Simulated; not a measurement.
# RbCaBr3: the cost of one run

Program: an electronic-structure code. Level of theory: DFT PBE, scalar-relativistic, plane waves, PAW. These are calculated values, not measurements.

**1. The system as given**

Symmetry: R-3c, No. 167, trigonal system. The conventional cell has a = 7.565 Å, b = 7.565 Å, c = 18.489 Å, α = 90.00°, β = 90.00°, γ = 120.00°. Around Rb (site symmetry 32) lie 12 Br at 3.59 to 3.97 Å. Around Ca (site symmetry -3) lie 6 Br at 2.68 Å. 

As a file:

```cif
data_structure
_symmetry_space_group_name_H-M 'R-3c:H'
_symmetry_Int_Tables_number 167
_cell_length_a 7.5648
_cell_length_b 7.5648
_cell_length_c 18.4885
_cell_angle_alpha 90.000
_cell_angle_beta 90.000
_cell_angle_gamma 120.000
_cell_volume 916.27
loop_
_atom_site_label
_atom_site_type_symbol
_atom_site_symmetry_multiplicity
_atom_site_Wyckoff_symbol
_atom_site_fract_x
_atom_site_fract_y
_atom_site_fract_z
_atom_site_occupancy
Rb1 Rb 6 a 0.33333 0.66667 0.41667 1
Ca1 Ca 6 b 0.33333 0.66667 0.16667 1
Br1 Br 18 e 0.14167 0.33333 0.08333 1
```

(A quick probe on a coarse mesh, which set the mesh and smearing, is not shown.)

**3. A loose first relaxation**

File input.yaml:

```yaml
crystal:
  lattice:
    - [3.7823876583, 2.1837625327, 6.1628455627]
    - [-3.7823876583, 2.1837625327, 6.1628455627]
    - [0.0, -4.3675250654, 6.1628455627]
  atoms:
    - { symbol: Rb, position: [0.75, 0.75, 0.75] }
    - { symbol: Rb, position: [0.25, 0.25, 0.25] }
    - { symbol: Ca, position: [0.5, 0.5, 0.5] }
    - { symbol: Ca, position: [0.0, 0.0, 0.0] }
    - { symbol: Br, position: [0.225, 0.275, 0.75] }
    - { symbol: Br, position: [0.275, 0.75, 0.225] }
    - { symbol: Br, position: [0.775, 0.725, 0.25] }
    - { symbol: Br, position: [0.25, 0.775, 0.725] }
    - { symbol: Br, position: [0.725, 0.25, 0.775] }
    - { symbol: Br, position: [0.75, 0.225, 0.275] }
basis:
  ecutwfc: 420
kpoints:
  mp_grid: { grid: [3, 3, 3] }
hamiltonian:
  xc: pbe
scf:
  occupations: { method: gaussian, width: 0.1 }
  lower_state_search: "off"
output:
  forces: true
  stress: true
  eigenvalues: true
relax:
  adjacent_minimum: "off"
  f_tol: 0.04
  max_steps: 70
  cell: { stress_tol: 0.4 }
```

Launch:

```sh
$ dft run input.yaml --threads 1 --pin off --max-ram 2560MiB --backend cpu --events-out ev --progress --plain --runs-dir out
```

Q: Estimate wall time and peak memory on 1 thread of Arm Neoverse V1, shared host.

About 61 s, with a peak of 0.56 GiB.
